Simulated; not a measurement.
# Cu(AsH3)(SiH3) (CuSiAsH₆): geometry optimisation

The task: find the minimum of Cu(AsH3)(SiH3) (CuSiAsH₆) nearest to the start.

Program: an electronic-structure code. Level of theory: RKS PBE-D4/def2-SVP. These are calculated values, not measurements.

## 1. Where the work starts

9 atoms, charge 0, spin multiplicity 1.

Atoms are counted from 1 here; the program's logs count them from 0.

Bond lengths: Cu1–As2 2.348 Å, Cu1–Si6 2.282 Å, As2–H3 1.529 Å, As2–H4 1.529 Å, As2–H5 1.529 Å, Si6–H7 1.517 Å, Si6–H8 1.517 Å, Si6–H9 1.517 Å. Angles: As2–Cu1–Si6 178.8°, Cu1–As2–H3 121.6°, Cu1–As2–H4 121.4°, Cu1–As2–H5 119.8°, H3–As2–H4 96.0°, H3–As2–H5 95.9°, H4–As2–H5 95.9°, Cu1–Si6–H7 114.2°, Cu1–Si6–H8 114.1°, Cu1–Si6–H9 114.2°, H7–Si6–H8 104.4°, H7–Si6–H9 104.4°, H8–Si6–H9 104.4°.

Geometry (Å):

```mol
AsCuH6Si
  3D, bonds by distance, orders not assigned

  9  8  0  0  0  0  0  0  0  0999 V2000
   -0.0057   -0.0300   -0.0845 Cu  0  0
   -0.0097   -0.0388    2.2634 As  0  0
    0.8287   -1.0369    3.0628 H   0  0
   -1.3010   -0.2437    3.0562 H   0  0
    0.4500    1.2023    3.0286 H   0  0
    0.0070    0.0251   -2.3654 Si  0  0
    1.3428    0.4143   -2.9707 H   0  0
   -0.9798    1.0076   -2.9679 H   0  0
   -0.3323   -1.2998   -3.0224 H   0  0
  1  2  8  0
  1  6  8  0
  2  3  8  0
  2  4  8  0
  2  5  8  0
  6  7  8  0
  6  8  8  0
  6  9  8  0
M  END
```

## 2. Relaxation

File input.yaml:

```yaml
crystal:
  periodic: [false, false, false]
  atoms:
    - { symbol: Cu, position_ang: [-0.005687, -0.030021, -0.084459] }
    - { symbol: As, position_ang: [-0.009692, -0.038821, 2.263363] }
    - { symbol: H, position_ang: [0.828742, -1.036889, 3.062756] }
    - { symbol: H, position_ang: [-1.300967, -0.243678, 3.056211] }
    - { symbol: H, position_ang: [0.449991, 1.202336, 3.02858] }
    - { symbol: Si, position_ang: [0.006989, 0.025063, -2.365449] }
    - { symbol: H, position_ang: [1.342759, 0.41426, -2.970666] }
    - { symbol: H, position_ang: [-0.979816, 1.007585, -2.967919] }
    - { symbol: H, position_ang: [-0.332338, -1.299845, -3.022407] }
basis:
  gaussian: { orbitals: def2-SVP }
hamiltonian:
  xc: pbe
  dispersion: d4
output:
  forces: true
relax:
  f_tol: 0.003
  max_steps: 120
```

The run is started by

```sh
dft run input.yaml --threads 1 --pin off --max-ram 2560MiB --backend cpu --events-out ev --progress --plain --runs-dir out
```

The program printed:

```text
Warning: RAYON_NUM_THREADS=1 ignored (pool sized by the plan → 1); use --threads N
The last accepted step is kept in <dir> (removed where the run ends without a failure and the disk answers)
Engine: dft, aarch64-unknown-linux-gnu
Functional definition: PBE
  parameter kappa = 0.804
  parameter beta = 0.06672455060314922
  exchange = pbe_x(kappa = kappa, mu = beta*pi^2/3)
  correlation = pbe_c(beta = beta)
1291 factors; their error is unknown
mean field evaluation 1: about -113417.5951 eV, gradient 4.0e1 eV
mean field evaluation 2: about -112869.4585 eV, gradient 4.8e2 eV
mean field evaluation 4: about -113420.5581 eV, gradient 1.0e1 eV
mean field evaluation 8: about -113420.7774 eV, gradient 1.1e-1 eV
mean field evaluation 16: about -113420.6919 eV, gradient 2.7e-4 eV
mean field -113420.69190439 eV, -4168.1335481800 hartree, gradient 5.6e-5 eV, S^2 0.000000; 0 other end points of the search recorded, 0 dependent functions left out
the calculation of the forces begins
reference -113420.69195810 eV, -4168.1335501539 hartree; 41, 41 occupied and 70, 70 virtual orbitals, 1291 factors
relax step   1: F+E_penalty+E_count = -113420.87461735 eV  Δ(F+E_penalty+E_count) = +0.000e0 eV  max|allowed force component| = 1.252e-2 eV/Å  Δτ_max = 0.0000 Å  (27 SCF iters, accepted)
these checks for a lower state are left out or cut short: starts, cluster_reference, orbital_swaps, neighbouring_geometries, increment
1291 factors; their error is unknown
mean field -113420.69196233 eV, -4168.1335503094 hartree, gradient 2.2e-5 eV, S^2 0.000000; 0 other end points of the search recorded, 0 dependent functions left out
the calculation of the forces begins
reference -113420.69201605 eV, -4168.1335522834 hartree; 41, 41 occupied and 70, 70 virtual orbitals, 1291 factors
relax step   2: F+E_penalty+E_count = -113420.87466639 eV  Δ(F+E_penalty+E_count) = -4.904e-5 eV  max|allowed force component| = 5.806e-3 eV/Å  Δτ_max = 0.0035 Å  (22 SCF iters, accepted)
these checks for a lower state are left out or cut short: starts, cluster_reference, orbital_swaps, neighbouring_geometries, increment
1291 factors; their error is unknown
mean field -113420.69206753 eV, -4168.1335541755 hartree, gradient 1.9e-5 eV, S^2 0.000000; 0 other end points of the search recorded, 0 dependent functions left out
the calculation of the forces begins
reference -113420.69212125 eV, -4168.1335561498 hartree; 41, 41 occupied and 70, 70 virtual orbitals, 1291 factors
relax step   3: F+E_penalty+E_count = -113420.87479089 eV  Δ(F+E_penalty+E_count) = -1.245e-4 eV  max|allowed force component| = 5.425e-3 eV/Å  Δτ_max = 0.0159 Å  (29 SCF iters, accepted)
these checks for a lower state are left out or cut short: starts, cluster_reference, orbital_swaps, neighbouring_geometries, increment
1291 factors; their error is unknown
mean field evaluation 32: about -113420.7778 eV, gradient 5.5e-1 eV
mean field -113420.69213033 eV, -4168.1335564833 hartree, gradient 1.9e-5 eV, S^2 0.000000; 0 other end points of the search recorded, 0 dependent functions left out
the calculation of the forces begins
reference -113420.69218406 eV, -4168.1335584579 hartree; 41, 41 occupied and 70, 70 virtual orbitals, 1291 factors
relax step   4: F+E_penalty+E_count = -113420.87483279 eV  Δ(F+E_penalty+E_count) = -4.189e-5 eV  max|allowed force component| = 6.335e-3 eV/Å  Δτ_max = 0.0161 Å  (29 SCF iters, accepted)
these checks for a lower state are left out or cut short: starts, cluster_reference, orbital_swaps, neighbouring_geometries, increment
1291 factors; their error is unknown
mean field -113420.69212342 eV, -4168.1335562293 hartree, gradient 1.4e-5 eV, S^2 0.000000; 0 other end points of the search recorded, 0 dependent functions left out
the calculation of the forces begins
reference -113420.69217715 eV, -4168.1335582040 hartree; 41, 41 occupied and 70, 70 virtual orbitals, 1291 factors
relax step   5: F+E_penalty+E_count = -113420.87481496 eV  Δ(F+E_penalty+E_count) = +1.783e-5 eV  max|allowed force component| = 8.382e-3 eV/Å  Δτ_max = 0.0084 Å  (23 SCF iters, rejected (line search))
these checks for a lower state are left out or cut short: starts, cluster_reference, orbital_swaps, neighbouring_geometries, increment
1291 factors; their error is unknown
mean field -113420.69214522 eV, -4168.1335570304 hartree, gradient 7.6e-5 eV, S^2 0.000000; 0 other end points of the search recorded, 0 dependent functions left out
the calculation of the forces begins
reference -113420.69219895 eV, -4168.1335590050 hartree; 41, 41 occupied and 70, 70 virtual orbitals, 1291 factors
relax step   6: F+E_penalty+E_count = -113420.87483911 eV  Δ(F+E_penalty+E_count) = -6.324e-6 eV  max|allowed force component| = 3.857e-4 eV/Å  Δτ_max = 0.0020 Å  (19 SCF iters, accepted)
1291 factors; their error is unknown
mean field evaluation 64: about -113420.6921 eV, gradient 5.4e-4 eV
mean field -113420.69214522 eV, -4168.1335570304 hartree, gradient 7.6e-5 eV, S^2 0.000000; 1 other end points of the search recorded, 0 dependent functions left out
the calculation of the forces begins
reference -113420.69219895 eV, -4168.1335590050 hartree; 41, 41 occupied and 70, 70 virtual orbitals, 1291 factors
Total energy: -113420.87489284 eV, -4168.1402728818 hartree
Atom 0 at     0.000080     0.000206    -0.083342 Å, force     0.000057     0.000169    -0.000386 eV/Å
Atom 1 at    -0.006597    -0.025057     2.263865 Å, force     0.000004    -0.000020     0.000089 eV/Å
Atom 2 at     0.824962    -1.045652     3.041028 Å, force    -0.000119     0.000017     0.000033 eV/Å
Atom 3 at    -1.302354    -0.249167     3.043534 Å, force     0.000094     0.000078     0.000052 eV/Å
Atom 4 at     0.451055     1.194766     3.063660 Å, force    -0.000011    -0.000187     0.000015 eV/Å
Atom 5 at     0.006820     0.025905    -2.366108 Å, force     0.000056    -0.000019     0.000216 eV/Å
Atom 6 at     1.340634     0.408829    -2.979300 Å, force     0.000018     0.000033    -0.000012 eV/Å
Atom 7 at    -0.982839     0.998541    -2.979483 Å, force    -0.000142    -0.000011    -0.000072 eV/Å
Atom 8 at    -0.331781    -1.308381    -3.003843 Å, force     0.000044    -0.000061     0.000064 eV/Å
Dipole moment:    -0.003896    -0.014807     1.341052 e Å
```

Wall time 24 s (1 thread of Arm Neoverse V2, shared host); peak memory 0.16 GiB.

Energy and force along the way:

| step | energy from step 1 (eV) | largest force component (eV/Å) |
| --- | --- | --- |
| 1 | 0.0000 | 0.0125 |
| 2 | 0.0000 | 0.0058 |
| 3 | -0.0002 | 0.0054 |
| 4 | -0.0002 | 0.0063 |
| 5 | -0.0002 | 0.0084 |
| 6 | -0.0002 | 0.0004 |

Bond lengths before and after, largest changes first:

| bond | before (Å) | after (Å) | change (Å) |
| --- | --- | --- | --- |
| Cu1–Si6 | 2.282 | 2.283 | +0.001 |
| Cu1–As2 | 2.348 | 2.347 | -0.000 |
| As2–H3 | 1.529 | 1.529 | -0.000 |
| As2–H4 | 1.529 | 1.529 | -0.000 |
| Si6–H9 | 1.517 | 1.517 | -0.000 |
| Si6–H8 | 1.517 | 1.517 | -0.000 |
| Si6–H7 | 1.517 | 1.517 | -0.000 |
| As2–H5 | 1.529 | 1.529 | -0.000 |

## 3. Outcome

| quantity | value |
| --- | --- |
| energy gained | 0.0002 eV |
| root mean square move | 0.021 Å |
| dipole moment | 6.44 D |

What this shows: Bond lengths: Cu1–As2 2.347 Å, Cu1–Si6 2.283 Å, As2–H3 1.529 Å, As2–H4 1.529 Å, As2–H5 1.529 Å, Si6–H7 1.517 Å, Si6–H8 1.517 Å, Si6–H9 1.517 Å. Angles: As2–Cu1–Si6 180.0°, Cu1–As2–H3 120.9°, Cu1–As2–H4 120.9°, Cu1–As2–H5 120.9°, H3–As2–H4 96.0°, H3–As2–H5 96.0°, H4–As2–H5 96.0°, Cu1–Si6–H7 114.2°, Cu1–Si6–H8 114.2°, Cu1–Si6–H9 114.2°, H7–Si6–H8 104.4°, H7–Si6–H9 104.4°, H8–Si6–H9 104.4°. No frequencies were computed here.
